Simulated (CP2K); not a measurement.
# C3H3BN2 (SMILES CB(C#N)C#N): AM1

What is the energy change on altering one bond length of C3H3BN2 at AM1? 

Program for the calculation: CP2K 2026.2.

5 further runs of the same task are left out: 1 that didn't finish, 4 set aside as unsound or not needed.

## Step 1: The molecule

C3H3BN2: 9 atoms, total charge 0, spin state singlet. As SMILES, `CB(C#N)C#N`. The coordinates come from a PBE0-D4/def2-TZVP relaxation.

Bond lengths: C1–B2 1.544 Å, B2–C3 1.532 Å, C3–N4 1.152 Å, B2–C5 1.532 Å, C5–N6 1.152 Å, C1–H7 1.102 Å, C1–H8 1.090 Å, C1–H9 1.090 Å. Some angles: C1–B2–C3 121.5°, C1–B2–C5 121.5°, C3–B2–C5 116.9°, B2–C3–N4 178.2°, B2–C5–N6 178.3°, B2–C1–H7 105.6°, B2–C1–H8 113.4°, B2–C1–H9 113.5°, H7–C1–H8 106.3°, H7–C1–H9 106.4°.

## Step 2: A single-point energy at AM1

calc.inp reads:

```
&FORCE_EVAL
   METHOD QS
   &DFT
      &QS
         METHOD AM1
         EPS_DEFAULT 1.0E-10
         &SE
            &COULOMB
               CUTOFF [angstrom] 50
               RC_RANGE [angstrom] 0
            &END COULOMB
            &EXCHANGE
               CUTOFF [angstrom] 50
               RC_RANGE [angstrom] 0
            &END EXCHANGE
         &END SE
      &END QS
      &POISSON
         PERIODIC NONE
         POISSON_SOLVER ANALYTIC
      &END POISSON
      &SCF
         SCF_GUESS ATOMIC
         EPS_SCF 1.0E-07
         MAX_SCF 100
         ADDED_MOS 2
         &DIAGONALIZATION
            ALGORITHM STANDARD
         &END DIAGONALIZATION
         &MIXING
            METHOD DIRECT_P_MIXING
            ALPHA 0.4
         &END MIXING
      &END SCF
      &PRINT
         &MOMENTS
            PERIODIC F
            REFERENCE COM
            MAX_MOMENT 1
         &END MOMENTS
         &MO ON
            ENERGIES T
            OCCUPATION_NUMBERS T
            NDIGITS 6
            &EACH
               QS_SCF 0
            &END EACH
            ADD_LAST NUMERIC
         &END MO
         &HIRSHFELD OFF
         &END HIRSHFELD
      &END PRINT
   &END DFT
   &SUBSYS
      &CELL
         ABC 12.8 14.3 14.1
         PERIODIC NONE
      &END CELL
      &COORD
         C     -0.394000    -0.580900     0.985200
         B      0.161500     0.158400    -0.251000
         C      0.828000    -0.599000    -1.404100
         N      1.327400    -1.198500    -2.252300
         C      0.022200     1.676300    -0.406500
         N     -0.094800     2.819700    -0.490600
         H     -1.433900    -0.843700     0.730200
         H      0.116700    -1.521300     1.194100
         H     -0.444700     0.042800     1.878000
      &END COORD
      &TOPOLOGY
         &CENTER_COORDINATES
         &END CENTER_COORDINATES
      &END TOPOLOGY
   &END SUBSYS
&END FORCE_EVAL

&GLOBAL
   PROJECT calc
   RUN_TYPE ENERGY
   PRINT_LEVEL MEDIUM
&END GLOBAL
```

Command:

```sh
OMP_NUM_THREADS=1 cp2k.psmp -i calc.inp -o calc.out
```

Standard output:

```text
CP2K| version string:                                       CP2K version 2026.2
[...]
 GLOBAL| Method name                                                        CP2K
[...]
 GLOBAL| Run type                                                         ENERGY
[...]
                             - Atoms:                                          9
[...]
                             - Spherical basis functions:                     27
[...]
 Number of electrons:                                                         28
[...]
     1 P_Mix/Diag. 0.40E+00    0.0     0.91950849       -24.7881987147 -2.48E+01
[...]
    17 DIIS/Diag.  0.95E-07    0.0     0.00000008       -33.3470972229 -3.13E-13
  *** SCF run converged in    17 steps ***
  Core-core repulsion energy [eV]:                           1819.68314913212794
  Core Hamiltonian energy [eV]:                             -1419.14704126072684
  Two-electron integral energy [eV]:                        -2615.91354181236602
  Electronic energy [eV]:                                   -2727.10381216690985
  Total energy [eV]:                                         -907.42066303478180
  Atomic reference energy [eV]:                               909.86375195991741
  Heat of formation [kcal/mol]:                                56.33897347939934
[...]
 SE_DIPOLE| Moment [Debye]          1.21796915       1.51529393      -2.46677382
 SE_DIPOLE| Derivative [a.u.]       0.00000000       0.00000000       0.00000000
 ENERGY| Total FORCE_EVAL ( QS ) energy [hartree]            -33.347097222920119
[...]
```

It took 0.22 s on 1 thread of Arm Neoverse V2, shared host.

## Step 3: The distorted shape, same level

molecule.inp reads:

```
&GLOBAL
  PROJECT_NAME molecule
  RUN_TYPE ENERGY
  PRINT_LEVEL MEDIUM
&END
&FORCE_EVAL
  METHOD Quickstep
  &DFT
    ! Quickstep
    &QS
      METHOD AM1
      EPS_DEFAULT 1.0E-10
      &SE
        &COULOMB
          CUTOFF [angstrom] 50
          RC_RANGE [angstrom] 0
        &END
        &EXCHANGE
          CUTOFF [angstrom] 50
          RC_RANGE [angstrom] 0
        &END
      &END
    &END
    &POISSON
      PERIODIC NONE
      POISSON_SOLVER ANALYTIC
    &END
    &SCF
      SCF_GUESS ATOMIC
      EPS_SCF 1.0E-07
      MAX_SCF 100
      ADDED_MOS 2
      &DIAGONALIZATION
        ALGORITHM STANDARD
      &END
      &MIXING
        METHOD DIRECT_P_MIXING
        ALPHA 0.4
      &END
    &END
    &PRINT
      &MOMENTS
        PERIODIC F
        REFERENCE COM
        MAX_MOMENT 1
      &END
      &MO ON
        ENERGIES T
        OCCUPATION_NUMBERS T
        NDIGITS 6
        &EACH
          QS_SCF 0
        &END
        ADD_LAST NUMERIC
      &END
      &HIRSHFELD OFF
      &END
    &END
  &END
  ! atoms, cell and kinds
  &SUBSYS
    ! vacuum box
    &CELL
      ABC 12.8 14.8 14.1
      PERIODIC NONE
    &END
    &COORD
      C     -0.649357    -0.110688     0.880747
      B     -0.093857     0.628612    -0.355453
      C      0.572643    -0.128788    -1.508553
      N      1.072043    -0.728288    -2.356753
      C     -0.233157     2.146512    -0.510953
      N     -0.350157     3.289912    -0.595053
      H     -1.689257    -0.373488     0.625747
      H      0.116700    -1.521300     1.194100
      H     -0.700057     0.513012     1.773547
    &END
    &TOPOLOGY
      &CENTER_COORDINATES
      &END
    &END
  &END
&END
```

Command:

```sh
OMP_NUM_THREADS=1 cp2k.psmp molecule.inp > molecule.out
```

Standard output:

```text
CP2K| version string:                                       CP2K version 2026.2
[...]
 GLOBAL| Method name                                                        CP2K
[...]
 GLOBAL| Run type                                                         ENERGY
[...]
                             - Atoms:                                          9
[...]
                             - Spherical basis functions:                     27
[...]
 Number of electrons:                                                         28
[...]
     1 P_Mix/Diag. 0.40E+00    0.0     0.91824338       -24.9151686263 -2.49E+01
[...]
    17 DIIS/Diag.  0.11E-06    0.0     0.00000009       -33.2624328676 -2.91E-13
  *** SCF run converged in    17 steps ***
  Core-core repulsion energy [eV]:                           1799.48069370159510
  Core Hamiltonian energy [eV]:                             -1415.40318906416701
  Two-electron integral energy [eV]:                        -2578.38866680374440
  Electronic energy [eV]:                                   -2704.59752246603921
  Total energy [eV]:                                         -905.11682876444399
  Atomic reference energy [eV]:                               909.86375195991741
  Heat of formation [kcal/mol]:                               109.46665807658822
[...]
 SE_DIPOLE| Moment [Debye]          1.13995360       1.73970587      -2.59354408
 SE_DIPOLE| Derivative [a.u.]       0.00000000       0.00000000       0.00000000
 ENERGY| Total FORCE_EVAL ( QS ) energy [hartree]            -33.262432867645785
[...]
```

It took 0.22 s on 1 thread of Arm Neoverse V2, shared host.

## Step 4: Outcome

At AM1:

| quantity | value |
| --- | --- |
| first shape: total energy | -33.34710 Eh |
| first shape: dipole moment | 3.14 D |
| first shape: HOMO energy | -12.72 eV |
| first shape: LUMO energy | -0.54 eV |
| first shape: HOMO–LUMO gap | 12.18 eV |
| first shape: heat of formation | 56.3 kcal/mol |
| distorted shape: total energy | -33.26243 Eh |
| distorted shape: dipole moment | 3.32 D |
| distorted shape: HOMO energy | -11.75 eV |
| distorted shape: LUMO energy | -0.55 eV |
| distorted shape: HOMO–LUMO gap | 11.20 eV |
| distorted shape: heat of formation | 109.5 kcal/mol |
| energy change with the C1–H8 bond stretched from 1.090 to 1.635 Å | 2.304 eV |

What this shows: With the C1–H8 bond stretched from 1.090 to 1.635 Å the energy rises by 2.30 eV (222 kJ/mol). The first shape isn't relaxed at this level, so the change isn't measured from a minimum.
